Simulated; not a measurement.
# HfC3: structure types compared, part 3 of 4

2 trial structures of HfC3 are relaxed, then compared.

DFT PBE, scalar-relativistic, plane waves, PAW.

## (7) Coarse relaxation (candidate B)

input.yaml: that of step 6 with these lines changed.

```diff
@@ -13,3 +13,3 @@
 kpoints:
-  mp_grid: { grid: [6, 6, 6] }
+  mp_grid: { grid: [4, 4, 4] }
 hamiltonian:
@@ -23 +23,6 @@
   eigenvalues: true
+relax:
+  adjacent_minimum: "off"
+  f_tol: 0.04
+  max_steps: 70
+  cell: { stress_tol: 0.4 }
```

The run is started by

```
$ dft run input.yaml --threads 1 --pin off --max-ram 2560MiB --backend cpu --events-out ev --progress --plain --runs-dir out
```

Log:

```text
Warning: RAYON_NUM_THREADS=1 ignored (pool sized by the plan → 1); use --threads N
[... 9 set-up lines as earlier in the session ...]
Crystal: 4 atoms, lattice volume = 53.400 Å³
Basis set: ecut = 420 eV, 1021 PW (Γ), exchange–correlation on 54×54×54 points (8 copies of the dense FFT grid, shifted against one another)
Bands: 23, of which v1, the nominal top of the filled ones, is band 19 counted from 1 (18 counted from 0)
[... 1 set-up line as earlier in the session ...]
Space group: Pm-3m (ITA 221), of the structure as read, at distance tolerance 3.8e-5 Å
k-points: 10 of 64
[... 8 set-up lines as earlier in the session ...]
SCF iter   1: F=—  HF=-16458.613572 eV  |F-HF|=—  |Δ(HF+E_count)|=         —  Δρ=8.81e-3  dr2=2.60e-2  ethr=1.77e-3  ⟨swp⟩=5.2  Hψ=950  notcnv=0
preconditioner: auto → LDOS  [insulator: Δε(μ)=0.303 eV  Ē_g=12.395 eV  σ=0.100 eV  W_gap=0.56  n_scr=18 (ndim 8)  ℏωp=30.5 eV  f_vac=0.135  D(μ)=4.81/eV (n_scr^D=56)  ε∞_Penn≈7.1  β→1.0]
SCF iter   2: F=—  HF=-16458.667712 eV  |F-HF|=—  |Δ(HF+E_count)|=   5.41e-2  Δρ=7.99e-3  dr2=2.30e-2  ethr=6.85e-5  ⟨swp⟩=2.2  Hψ=535  notcnv=0  defer=2
SCF iter   3: F=—  HF=-16458.627480 eV  |F-HF|=—  |Δ(HF+E_count)|=   4.02e-2  Δρ=2.74e-3  dr2=2.43e-3  ethr=6.05e-5  ⟨swp⟩=2.1  Hψ=451  notcnv=0  defer=2
SCF iter   4: F=—  HF=-16458.627578 eV  |F-HF|=—  |Δ(HF+E_count)|=   9.80e-5  Δρ=7.30e-4  dr2=2.44e-4  ethr=6.40e-6  ⟨swp⟩=2.7  Hψ=412  notcnv=0  defer=2
SCF iter   5: F=—  HF=-16458.627551 eV  |F-HF|=—  |Δ(HF+E_count)|=   2.64e-5  Δρ=3.55e-4  dr2=6.71e-5  ethr=6.42e-7  ⟨swp⟩=2.2  Hψ=331  notcnv=0  defer=2
SCF iter   6: F=—  HF=-16458.627545 eV  |F-HF|=—  |Δ(HF+E_count)|=   6.44e-6  Δρ=6.52e-5  dr2=1.84e-6  ethr=1.77e-7  ⟨swp⟩=2.0  Hψ=376  notcnv=0  defer=2
SCF iter   7: F=-16458.627545 eV  HF=-16458.627545 eV  |F-HF|=2.21e-8  |Δ(HF+E_count)|=   6.80e-8  Δρ=1.03e-5  dr2=5.26e-8  ethr=2.63e-10  ⟨swp⟩=3.4  Hψ=1062  notcnv=0
SCF 1 converged in 7 iterations: F = -16458.627545 eV  dr2 = 5.26e-8
relax step   1: F+E_penalty+E_count = -16458.62754496 eV  Δ(F+E_penalty+E_count) = +0.000e0 eV  max|allowed force component| = 5.805e-29 eV/Å  Δτ_max = 0.0000 Å  P = +60.344 GPa  Ω = 53.400 Å³  (7 SCF iters, dr2 threshold 1.00e-7 eV, accepted)
Crystal: 4 atoms, lattice volume = 61.596 Å³
Basis set: ecut = 420 eV, 1213 PW (Γ), exchange–correlation on 54×54×54 points (8 copies of the dense FFT grid, shifted against one another)
[... 2 set-up lines as earlier in the session ...]
iter 1 solved again at ethr=3.55e-4 eV; its pass at ethr=3.10e-3 eV (dr2=1.35e-1 eV) is discarded
SCF iter   1: F=—  HF=-16461.002149 eV  |F-HF|=—  |Δ(HF+E_count)|=         —  Δρ=1.30e-2  dr2=1.35e-1  ethr=3.55e-4  ⟨swp⟩=1.0  Hψ=1569  notcnv=0
preconditioner: auto → LDOS  [insulator: Δε(μ)=0.140 eV  Ē_g=11.969 eV  σ=0.100 eV  W_gap=0.60  n_scr=18 (ndim 8)  ℏωp=28.4 eV  f_vac=0.181  D(μ)=1.95/eV (n_scr^D=18)  ε∞_Penn≈6.6  β→1.0]
SCF iter   2: F=—  HF=-16460.965205 eV  |F-HF|=—  |Δ(HF+E_count)|=   3.69e-2  Δρ=5.61e-3  dr2=1.03e-2  ethr=3.55e-4  ⟨swp⟩=2.6  Hψ=470  notcnv=0
SCF iter   3: F=—  HF=-16460.968733 eV  |F-HF|=—  |Δ(HF+E_count)|=   3.53e-3  Δρ=4.58e-3  dr2=1.06e-2  ethr=2.71e-5  ⟨swp⟩=3.0  Hψ=545  notcnv=0  defer=2
SCF iter   4: F=—  HF=-16460.955578 eV  |F-HF|=—  |Δ(HF+E_count)|=   1.32e-2  Δρ=5.31e-4  dr2=1.86e-4  ethr=2.71e-5  ⟨swp⟩=2.3  Hψ=501  notcnv=0  defer=4
SCF iter   5: F=—  HF=-16460.955577 eV  |F-HF|=—  |Δ(HF+E_count)|=   7.45e-7  Δρ=1.09e-4  dr2=4.69e-6  ethr=4.90e-7  ⟨swp⟩=2.0  Hψ=379  notcnv=0  defer=4
SCF iter   6: F=-16460.955577 eV  HF=-16460.955577 eV  |F-HF|=1.16e-8  |Δ(HF+E_count)|=   8.74e-7  Δρ=8.56e-6  dr2=2.18e-8  ethr=1.05e-9  ⟨swp⟩=7.2  Hψ=1260  notcnv=0
SCF 2 converged in 6 iterations: F = -16460.955577 eV  dr2 = 2.18e-8
relax step   2: F+E_penalty+E_count = -16460.95557652 eV  Δ(F+E_penalty+E_count) = -2.328e0 eV  max|allowed force component| = 9.664e-30 eV/Å  Δτ_max = 0.0000 Å  P = +32.319 GPa  Ω = 61.596 Å³  energy of the carried Pulay correction = -1.419e-2 eV  (6 SCF iters, dr2 threshold 4.00e-7 eV, accepted)
Crystal: 4 atoms, lattice volume = 70.592 Å³
Basis set: ecut = 420 eV, 1357 PW (Γ), exchange–correlation on 54×54×54 points (8 copies of the dense FFT grid, shifted against one another)
iter 1 solved again at ethr=4.01e-4 eV; its pass at ethr=3.10e-3 eV (dr2=1.53e-1 eV) is discarded
SCF iter   1: F=—  HF=-16462.270225 eV  |F-HF|=—  |Δ(HF+E_count)|=         —  Δρ=1.05e-2  dr2=1.53e-1  ethr=4.01e-4  ⟨swp⟩=1.0  Hψ=1515  notcnv=0
preconditioner: auto → LDOS  [insulator: Δε(μ)=0.233 eV  Ē_g=11.570 eV  σ=0.100 eV  W_gap=0.55  n_scr=18 (ndim 8)  ℏωp=26.5 eV  f_vac=0.211  D(μ)=2.51/eV (n_scr^D=18)  ε∞_Penn≈6.3  β→1.0]
SCF iter   2: F=—  HF=-16462.215368 eV  |F-HF|=—  |Δ(HF+E_count)|=   5.49e-2  Δρ=4.42e-3  dr2=8.99e-3  ethr=4.01e-4  ⟨swp⟩=2.2  Hψ=428  notcnv=0
SCF iter   3: F=—  HF=-16462.221876 eV  |F-HF|=—  |Δ(HF+E_count)|=   6.51e-3  Δρ=3.28e-3  dr2=6.35e-3  ethr=2.36e-5  ⟨swp⟩=3.1  Hψ=501  notcnv=0
SCF iter   4: F=—  HF=-16462.215774 eV  |F-HF|=—  |Δ(HF+E_count)|=   6.10e-3  Δρ=1.02e-3  dr2=8.30e-4  ethr=1.67e-5  ⟨swp⟩=3.2  Hψ=497  notcnv=0
SCF iter   5: F=—  HF=-16462.215286 eV  |F-HF|=—  |Δ(HF+E_count)|=   4.88e-4  Δρ=1.31e-4  dr2=1.18e-5  ethr=2.18e-6  ⟨swp⟩=2.0  Hψ=439  notcnv=0
SCF iter   6: F=—  HF=-16462.215229 eV  |F-HF|=—  |Δ(HF+E_count)|=   5.72e-5  Δρ=2.81e-5  dr2=5.50e-7  ethr=3.10e-8  ⟨swp⟩=2.0  Hψ=404  notcnv=0
SCF iter   7: F=-16462.215229 eV  HF=-16462.215229 eV  |F-HF|=2.50e-8  |Δ(HF+E_count)|=   3.33e-8  Δρ=4.27e-6  dr2=1.58e-8  ethr=1.05e-9  ⟨swp⟩=6.5  Hψ=1100  notcnv=0
SCF 3 converged in 7 iterations: F = -16462.215229 eV  dr2 = 1.58e-8
relax step   3: F+E_penalty+E_count = -16462.21522912 eV  Δ(F+E_penalty+E_count) = -1.260e0 eV  max|allowed force component| = 9.368e-30 eV/Å  Δτ_max = 0.0000 Å  P = +13.652 GPa  Ω = 70.592 Å³  energy of the carried Pulay correction = -2.763e-2 eV  (7 SCF iters, dr2 threshold 4.00e-7 eV, accepted)
Crystal: 4 atoms, lattice volume = 79.003 Å³
Basis set: ecut = 420 eV, 1551 PW (Γ), exchange–correlation on 54×54×54 points (8 copies of the dense FFT grid, shifted against one another)
iter 1 solved again at ethr=4.03e-4 eV; its pass at ethr=3.10e-3 eV (dr2=1.53e-1 eV) is discarded
SCF iter   1: F=—  HF=-16462.624289 eV  |F-HF|=—  |Δ(HF+E_count)|=         —  Δρ=9.10e-3  dr2=1.55e-1  ethr=4.03e-4  ⟨swp⟩=1.0  Hψ=1279  notcnv=0
preconditioner: auto → LDOS  [metal: Δε(μ)=0.014 eV  Ē_g=11.447 eV  σ=0.100 eV  W_gap=0.08  n_scr=18 (ndim 8)  ℏωp=25.1 eV  f_vac=0.222  D(μ)=1.80/eV (n_scr^D=6)  β→1.0]
SCF iter   2: F=—  HF=-16462.571559 eV  |F-HF|=—  |Δ(HF+E_count)|=   5.27e-2  Δρ=5.30e-3  dr2=2.29e-2  ethr=4.03e-4  ⟨swp⟩=2.0  Hψ=375  notcnv=0
SCF iter   3: F=—  HF=-16462.567361 eV  |F-HF|=—  |Δ(HF+E_count)|=   4.20e-3  Δρ=8.33e-4  dr2=9.78e-4  ethr=6.04e-5  ⟨swp⟩=2.0  Hψ=361  notcnv=0
SCF iter   4: F=—  HF=-16462.567338 eV  |F-HF|=—  |Δ(HF+E_count)|=   2.36e-5  Δρ=3.38e-4  dr2=8.40e-5  ethr=2.57e-6  ⟨swp⟩=2.0  Hψ=396  notcnv=0
SCF iter   5: F=—  HF=-16462.567180 eV  |F-HF|=—  |Δ(HF+E_count)|=   1.58e-4  Δρ=8.89e-5  dr2=5.71e-6  ethr=2.21e-7  ⟨swp⟩=2.0  Hψ=421  notcnv=0
SCF iter   6: F=-16462.567177 eV  HF=-16462.567177 eV  |F-HF|=2.04e-8  |Δ(HF+E_count)|=   2.90e-6  Δρ=1.45e-5  dr2=1.09e-7  ethr=1.05e-9  ⟨swp⟩=4.1  Hψ=1256  notcnv=0
SCF 4 converged in 6 iterations: F = -16462.567177 eV  dr2 = 1.09e-7
relax step   4: F+E_penalty+E_count = -16462.56717671 eV  Δ(F+E_penalty+E_count) = -3.519e-1 eV  max|allowed force component| = 1.721e-29 eV/Å  Δτ_max = 0.0000 Å  P = +0.981 GPa  Ω = 79.003 Å³  energy of the carried Pulay correction = -3.858e-2 eV  (6 SCF iters, dr2 threshold 4.00e-7 eV, accepted)
Crystal: 4 atoms, lattice volume = 79.738 Å³
iter 1 solved again at ethr=2.78e-6 eV; its pass at ethr=3.10e-3 eV (dr2=1.06e-3 eV) is discarded
SCF iter   1: F=—  HF=-16462.569062 eV  |F-HF|=—  |Δ(HF+E_count)|=         —  Δρ=7.10e-4  dr2=9.24e-4  ethr=2.78e-6  ⟨swp⟩=2.0  Hψ=1275  notcnv=0
preconditioner: auto → LDOS  [metal: Δε(μ)=0.090 eV  Ē_g=8.015 eV  σ=0.100 eV  W_gap=0.47  n_scr=18 (ndim 8)  ℏωp=22.8 eV  f_vac=0.207  D(μ)=1.51/eV (n_scr^D=6)  β→1.0]
SCF iter   2: F=—  HF=-16462.568800 eV  |F-HF|=—  |Δ(HF+E_count)|=   2.62e-4  Δρ=4.76e-4  dr2=2.42e-4  ethr=2.43e-6  ⟨swp⟩=2.0  Hψ=380  notcnv=0
SCF iter   3: F=—  HF=-16462.568661 eV  |F-HF|=—  |Δ(HF+E_count)|=   1.39e-4  Δρ=1.06e-4  dr2=1.28e-5  ethr=6.38e-7  ⟨swp⟩=2.0  Hψ=379  notcnv=0
SCF iter   4: F=—  HF=-16462.568655 eV  |F-HF|=—  |Δ(HF+E_count)|=   6.32e-6  Δρ=2.45e-5  dr2=6.73e-7  ethr=3.36e-8  ⟨swp⟩=2.1  Hψ=391  notcnv=0
SCF iter   5: F=-16462.568655 eV  HF=-16462.568655 eV  |F-HF|=3.75e-9  |Δ(HF+E_count)|=   3.53e-7  Δρ=5.99e-6  dr2=4.37e-8  ethr=1.05e-9  ⟨swp⟩=5.0  Hψ=1032  notcnv=0
SCF 5 converged in 5 iterations: F = -16462.568655 eV  dr2 = 4.37e-8
relax step   5: F+E_penalty+E_count = -16462.56865454 eV  Δ(F+E_penalty+E_count) = -1.478e-3 eV  max|allowed force component| = 3.829e-30 eV/Å  Δτ_max = 0.0000 Å  P = +0.057 GPa  Ω = 79.738 Å³  energy of the carried Pulay correction = -3.947e-2 eV  (5 SCF iters, dr2 threshold 4.00e-7 eV, accepted)
Basis set: ecut = 420 eV, 1551 PW (Γ), exchange–correlation on 60×60×60 points (8 copies of the dense FFT grid, shifted against one another)
[... 1 set-up line as earlier in the session ...]
iter 1 solved again at ethr=7.32e-6 eV; its pass at ethr=3.10e-3 eV (dr2=2.78e-3 eV) is discarded
SCF iter   1: F=—  HF=-16462.784769 eV  |F-HF|=—  |Δ(HF+E_count)|=         —  Δρ=3.19e-3  dr2=2.35e-3  ethr=7.32e-6  ⟨swp⟩=2.6  Hψ=1306  notcnv=0
preconditioner: auto → LDOS  [metal: Δε(μ)=0.085 eV  Ē_g=8.009 eV  σ=0.100 eV  W_gap=0.45  n_scr=18 (ndim 8)  ℏωp=22.8 eV  f_vac=0.201  D(μ)=1.54/eV (n_scr^D=6)  β→1.0]
SCF iter   2: F=—  HF=-16462.791624 eV  |F-HF|=—  |Δ(HF+E_count)|=   6.85e-3  Δρ=2.51e-3  dr2=3.50e-3  ethr=6.19e-6  ⟨swp⟩=3.0  Hψ=513  notcnv=0
SCF iter   3: F=—  HF=-16462.784565 eV  |F-HF|=—  |Δ(HF+E_count)|=   7.06e-3  Δρ=5.10e-4  dr2=5.73e-5  ethr=6.19e-6  ⟨swp⟩=2.7  Hψ=463  notcnv=0
SCF iter   4: F=—  HF=-16462.784599 eV  |F-HF|=—  |Δ(HF+E_count)|=   3.43e-5  Δρ=1.18e-4  dr2=1.50e-6  ethr=1.51e-7  ⟨swp⟩=2.0  Hψ=419  notcnv=0
SCF iter   5: F=—  HF=-16462.784740 eV  |F-HF|=—  |Δ(HF+E_count)|=   1.41e-4  Δρ=1.42e-5  dr2=2.73e-8  ethr=3.95e-9  ⟨swp⟩=2.0  Hψ=411  notcnv=0
SCF iter   6: F=-16462.784740 eV  HF=-16462.784740 eV  |F-HF|=1.18e-9  |Δ(HF+E_count)|=   1.46e-7  Δρ=1.45e-6  dr2=5.25e-10  ethr=6.74e-12  ⟨swp⟩=5.0  Hψ=946  notcnv=0
SCF 6 converged in 6 iterations: F = -16462.784740 eV  dr2 = 5.25e-10
relax step   6: F+E_penalty+E_count = -16462.78474043 eV  Δ(F+E_penalty+E_count) = -2.161e-1 eV  max|allowed force component| = 3.106e-30 eV/Å  Δτ_max = 0.0000 Å  P = +2.825 GPa  Ω = 79.738 Å³  stress off target by 2.82e0 GPa  SCF on the basis re-selected at this cell (its energy is not comparable with the rows above)  (6 SCF iters)
basis re-selected at this cell: Δ(F+E_penalty+E_count) = -2.161e-1 eV, ΔP = +2.768 GPa vs the last step (what re-selecting the basis moved, of the pressure what is left beyond the Pulay correction that the steps carried, after the strain that the cell walked since its last selection, with what the two solves' SCF thresholds leave and, on support functions, any second-order correction that the steps lacked; it is no measure of the basis error at this ecutwfc). The dense FFT grid was sized anew with the basis: this SCF ran on 30×30×30 points, the steps before it on 27×27×27, so part of this shift can come from that change (see relax.cell in the input reference). This SCF's stress stands 2.82e0 GPa from its target on what of the cell is left free (relax.cell.stress_tol is 4.00e-1 GPa) and its largest allowed force component is 3.11e-30 eV/Å (relax.f_tol is 4.00e-2 eV/Å): not within both, so this SCF does not close the relaxation
Crystal: 4 atoms, lattice volume = 82.056 Å³
Basis set: ecut = 420 eV, 1575 PW (Γ), exchange–correlation on 60×60×60 points (8 copies of the dense FFT grid, shifted against one another)
iter 1 solved again at ethr=2.30e-5 eV; its pass at ethr=3.10e-3 eV (dr2=8.73e-3 eV) is discarded
SCF iter   1: F=—  HF=-16462.808392 eV  |F-HF|=—  |Δ(HF+E_count)|=         —  Δρ=2.13e-3  dr2=8.72e-3  ethr=2.30e-5  ⟨swp⟩=1.0  Hψ=1286  notcnv=0
preconditioner: auto → LDOS  [insulator: Δε(μ)=0.110 eV  Ē_g=7.918 eV  σ=0.100 eV  W_gap=0.56  n_scr=18 (ndim 8)  ℏωp=22.5 eV  f_vac=0.211  D(μ)=1.26/eV (n_scr^D=6)  ε∞_Penn≈9.0  β→1.0]
SCF iter   2: F=—  HF=-16462.805841 eV  |F-HF|=—  |Δ(HF+E_count)|=   2.55e-3  Δρ=1.41e-3  dr2=2.23e-3  ethr=2.29e-5  ⟨swp⟩=2.0  Hψ=335  notcnv=0
SCF iter   3: F=—  HF=-16462.805289 eV  |F-HF|=—  |Δ(HF+E_count)|=   5.53e-4  Δρ=2.07e-4  dr2=5.56e-5  ethr=5.87e-6  ⟨swp⟩=2.0  Hψ=329  notcnv=0
SCF iter   4: F=—  HF=-16462.805442 eV  |F-HF|=—  |Δ(HF+E_count)|=   1.54e-4  Δρ=2.81e-5  dr2=1.01e-6  ethr=1.46e-7  ⟨swp⟩=2.0  Hψ=351  notcnv=0
SCF iter   5: F=—  HF=-16462.805443 eV  |F-HF|=—  |Δ(HF+E_count)|=   3.49e-7  Δρ=2.15e-5  dr2=3.36e-7  ethr=1.05e-9  ⟨swp⟩=6.0  Hψ=1072  notcnv=0
SCF iter   6: F=-16462.805442 eV  HF=-16462.805442 eV  |F-HF|=7.68e-10  |Δ(HF+E_count)|=   5.04e-7  Δρ=3.96e-6  dr2=3.59e-9  ethr=8.84e-10  ⟨swp⟩=4.5  Hψ=930  notcnv=0
SCF 7 converged in 6 iterations: F = -16462.805442 eV  dr2 = 3.59e-9
relax step   7: F+E_penalty+E_count = -16462.80544203 eV  Δ(F+E_penalty+E_count) = -2.070e-2 eV  max|allowed force component| = 3.640e-30 eV/Å  Δτ_max = 0.0000 Å  P = +0.532 GPa  Ω = 82.056 Å³  energy of the carried Pulay correction = -3.264e-3 eV  (6 SCF iters, dr2 threshold 4.00e-7 eV, accepted)
Crystal: 4 atoms, lattice volume = 82.614 Å³
iter 1 solved again at ethr=1.41e-6 eV; its pass at ethr=3.10e-3 eV (dr2=5.35e-4 eV) is discarded
SCF iter   1: F=—  HF=-16462.805520 eV  |F-HF|=—  |Δ(HF+E_count)|=         —  Δρ=4.99e-4  dr2=4.78e-4  ethr=1.41e-6  ⟨swp⟩=2.0  Hψ=1258  notcnv=0
preconditioner: auto → LDOS  [insulator: Δε(μ)=0.132 eV  Ē_g=7.946 eV  σ=0.100 eV  W_gap=0.64  n_scr=18 (ndim 8)  ℏωp=22.4 eV  f_vac=0.208  D(μ)=1.13/eV (n_scr^D=6)  ε∞_Penn≈8.9  β→1.0]
SCF iter   2: F=—  HF=-16462.805387 eV  |F-HF|=—  |Δ(HF+E_count)|=   1.32e-4  Δρ=3.41e-4  dr2=1.42e-4  ethr=1.26e-6  ⟨swp⟩=2.0  Hψ=335  notcnv=0
SCF iter   3: F=—  HF=-16462.805507 eV  |F-HF|=—  |Δ(HF+E_count)|=   1.20e-4  Δρ=5.12e-5  dr2=3.34e-6  ethr=3.74e-7  ⟨swp⟩=2.0  Hψ=329  notcnv=0
SCF iter   4: F=-16462.805506 eV  HF=-16462.805507 eV  |F-HF|=3.24e-7  |Δ(HF+E_count)|=   3.53e-7  Δρ=1.06e-5  dr2=9.58e-8  ethr=1.05e-9  ⟨swp⟩=5.8  Hψ=1080  notcnv=0
SCF 8 converged in 4 iterations: F = -16462.805506 eV  dr2 = 9.58e-8
relax step   8: F+E_penalty+E_count = -16462.80550641 eV  Δ(F+E_penalty+E_count) = -6.438e-5 eV  max|allowed force component| = 6.755e-30 eV/Å  Δτ_max = 0.0000 Å  P = +0.022 GPa  Ω = 82.614 Å³  energy of the carried Pulay correction = -4.158e-3 eV  (4 SCF iters, dr2 threshold 4.00e-7 eV, accepted)
iter 1 solved again at ethr=3.25e-7 eV; its pass at ethr=3.10e-3 eV (dr2=1.24e-4 eV) is discarded
SCF iter   1: F=—  HF=-16462.809452 eV  |F-HF|=—  |Δ(HF+E_count)|=         —  Δρ=1.19e-4  dr2=1.88e-6  ethr=3.25e-7  ⟨swp⟩=3.0  Hψ=1499  notcnv=0
preconditioner: auto → LDOS  [insulator: Δε(μ)=0.135 eV  Ē_g=7.955 eV  σ=0.100 eV  W_gap=0.65  n_scr=18 (ndim 8)  ℏωp=22.4 eV  f_vac=0.207  D(μ)=1.11/eV (n_scr^D=6)  ε∞_Penn≈8.9  β→1.0]
SCF iter   2: F=—  HF=-16462.809629 eV  |F-HF|=—  |Δ(HF+E_count)|=   1.77e-4  Δρ=2.27e-5  dr2=4.08e-7  ethr=4.96e-9  ⟨swp⟩=2.0  Hψ=421  notcnv=0
SCF iter   3: F=—  HF=-16462.809629 eV  |F-HF|=—  |Δ(HF+E_count)|=   8.99e-8  Δρ=1.36e-5  dr2=1.67e-7  ethr=1.07e-9  ⟨swp⟩=2.1  Hψ=427  notcnv=0
SCF iter   4: F=—  HF=-16462.809629 eV  |F-HF|=—  |Δ(HF+E_count)|=   1.20e-7  Δρ=4.72e-6  dr2=2.47e-8  ethr=4.39e-10  ⟨swp⟩=2.0  Hψ=407  notcnv=0
SCF iter   5: F=—  HF=-16462.809629 eV  |F-HF|=—  |Δ(HF+E_count)|=   1.41e-8  Δρ=1.09e-6  dr2=7.60e-10  ethr=6.74e-12  ⟨swp⟩=3.0  Hψ=1025  notcnv=0
SCF iter   6: F=-16462.809629 eV  HF=-16462.809629 eV  |F-HF|=3.27e-11  |Δ(HF+E_count)|=   1.12e-9  Δρ=1.31e-7  dr2=8.38e-12  ethr=2.00e-12  ⟨swp⟩=4.0  Hψ=768  notcnv=0
SCF 9 converged in 6 iterations: F = -16462.809629 eV  dr2 = 8.38e-12
relax step   9: F+E_penalty+E_count = -16462.80962871 eV  Δ(F+E_penalty+E_count) = -4.122e-3 eV  max|allowed force component| = 2.902e-31 eV/Å  Δτ_max = 0.0000 Å  P = +0.021 GPa  Ω = 82.614 Å³  stress off target by 2.06e-2 GPa  SCF on the basis re-selected at this cell (its energy is not comparable with the rows above)  (6 SCF iters)
basis re-selected at this cell: Δ(F+E_penalty+E_count) = -4.122e-3 eV, ΔP = -0.001 GPa vs the last step (what re-selecting the basis moved, of the pressure what is left beyond the Pulay correction that the steps carried, after the strain that the cell walked since its last selection, with what the two solves' SCF thresholds leave and, on support functions, any second-order correction that the steps lacked; it is no measure of the basis error at this ecutwfc). This SCF's stress stands 2.06e-2 GPa from its target on what of the cell is left free (relax.cell.stress_tol is 4.00e-1 GPa) and its largest allowed force component is 2.90e-31 eV/Å (relax.f_tol is 4.00e-2 eV/Å): within both
SCF converged after 6 iterations
Free energy (F): -16462.809629 eV
Harris-Foulkes:  -16462.809629 eV  (|F-HF|=3.27e-11)
Internal energy: -16462.804069 eV  (E = F + TS)
E sigma→0 (E₀):  -16462.806849 eV
Entropy (-TS):   -0.005560 eV (-1.390 meV/atom)
Fermi energy:    4.223765 eV
--- Per-component energies (eV) ---
  E_band       = -326.041016
  E_kinetic    = 661.294247
  E_local      = -8642.026085  (includes V_loc(G=0)·N_el)
  E_nonlocal   = -1157.340925
  E_hartree    = 3921.772068
  E_xc         = -434.906489
  E_vxc        = -431.863844  (∫ρ·V_xc dr)
  E_paw        = -7224.354842  (= ΣΔE_a)
  E_vpaw       = 1400.351159  (= ΣTr[D̂ρ^β])
  E_aug_tail   = 0.000009  (compensation charges beyond the density's cutoff)
  E_ewald      = -3587.242051
  E_smearing   = -0.005560  (= −TS)
  E_closure    = -0.000000  (closes the sum)
  Σ components = -16462.809629   (vs F -16462.809629, Δ=0.00e0)
--- Forces (eV/Å), atoms counted from 1 ---
  atom   1  Hf    -0.00000000    -0.00000000     0.00000000
  atom   2  C     -0.00000000    -0.00000000    -0.00000000
  atom   3  C      0.00000000    -0.00000000    -0.00000000
  atom   4  C     -0.00000000     0.00000000     0.00000000
  max |Σ_I F_I| component: 4.17e-31 eV/Å
--- Stress (GPa, compression-positive) ---
        0.020554      -0.000000       0.000000
       -0.000000       0.020554       0.000000
        0.000000       0.000000       0.020554
  P = ⅓ Tr σ = 0.0206 GPa (0.206 kbar)
--- Band table (eV; the first three rows and the last of 10) ---
  k-point 0: bands = ["-55.3143", "-24.1780", "-24.1780", "-24.1780", "-5.8997", "-5.3447", "-5.3447", "-5.3447", "-5.3194", "-5.3194", "-5.3194", "-5.3142", "-4.1441", "-4.1441", "3.5656", "3.5656", "3.5656", "5.5425", "5.5425", "5.5425", "6.3826", "6.3826", "6.3826"]
  k-point 1: bands = ["-55.3143", "-24.1908", "-24.1768", "-24.1768", "-5.6463", "-5.3501", "-5.3435", "-5.3435", "-5.3199", "-5.3169", "-5.3169", "-5.3144", "-4.1204", "-3.8840", "2.7730", "3.6105", "3.6105", "4.7670", "4.7670", "5.0520", "5.3224", "6.1953", "6.1953"]
  k-point 2: bands = ["-55.3143", "-24.2035", "-24.1756", "-24.1756", "-5.4257", "-5.3424", "-5.3424", "-5.3406", "-5.3203", "-5.3146", "-5.3141", "-5.3141", "-4.0962", "-3.4711", "1.6998", "3.7075", "3.7075", "4.1713", "4.1713", "4.3063", "5.1187", "6.1775", "6.1775"]
  k-point 9: bands = ["-55.3142", "-24.1983", "-24.1983", "-24.1983", "-5.4214", "-5.4214", "-5.4214", "-5.3156", "-5.3099", "-5.3099", "-5.3099", "-3.2296", "-3.2296", "-3.2296", "0.8480", "1.9168", "1.9168", "1.9168", "2.0558", "2.0558", "6.8132", "6.8132", "6.8132"]
--- Relaxed structure (7 steps of the walk, 7 accepted, 2 SCFs on fresh bases) ---
  F+E_penalty+E_count = -16462.80962871 eV   max|allowed force component| = 2.902e-31 eV/Å   (the final SCF, on the basis selected at the relaxed cell)
  cell:  # Å, volume = 82.6142 Å³
    - [4.355302198483217, -4.385502977531768e-33, 4.237045877651918e-33]
    - [-2.5879683627703485e-33, 4.355302198483218, 0.0]
    - [3.59506922952284e-33, 2.5679065925163143e-34, 4.355302198483218]
  atoms:
    - { symbol: Hf, position: [-4.828039456734898e-37, -2.1226725198479298e-37, 4.994523575160011e-38] }
    - { symbol: C, position: [0.5, 7.075575064594451e-38, -1.664841191467033e-38] }
    - { symbol: C, position: [-1.4151150131947624e-36, 0.5, 2.4972617880257757e-37] }
    - { symbol: C, position: [-3.496166503341459e-37, 6.03504932099137e-37, 0.5] }
```

Run time: 19 s. Hardware: 1 thread of AMD EPYC 7R43 (Zen 3), shared host; peak memory 0.38 GiB.

Relaxation path:

```
step  energy from step 1 (eV/cell)  largest force component (eV/Å)  pressure (GPa)  volume (Å³)
   1                        0.0000                          0.0000           60.34        53.40
   2                       -2.3280                          0.0000           32.32        61.60
   3                       -3.5877                          0.0000           13.65        70.59
   4                       -3.9396                          0.0000            0.98        79.00
   5                       -3.9411                          0.0000            0.06        79.74
   6                       -4.1572                          0.0000            2.82        79.74
   7                       -4.1779                          0.0000            0.53        82.06
   8                       -4.1780                          0.0000            0.02        82.61
   9                       -4.1821                          0.0000            0.02        82.61
```

Step 1 is the start. Steps 6, 9 each repeat the geometry before them on a plane-wave basis chosen anew, so the energy can jump there without any move.

|  | before | after | change |
| --- | --- | --- | --- |
| a (Å) | 3.766 | 4.355 | +15.7 % |
| b (Å) | 3.766 | 4.355 | +15.7 % |
| c (Å) | 3.766 | 4.355 | +15.7 % |
| volume (Å³/atom) | 13.35 | 20.65 | +54.7 % |
| shortest distance (Å) | 1.883 | 2.178 | +15.7 % |
| space group (0.01 Å) | Pm-3m | Pm-3m | same |

Forces and stress were held to the start's 48 operations: a distortion of lower symmetry was not tested.

(Continued in part 4 of 4.)
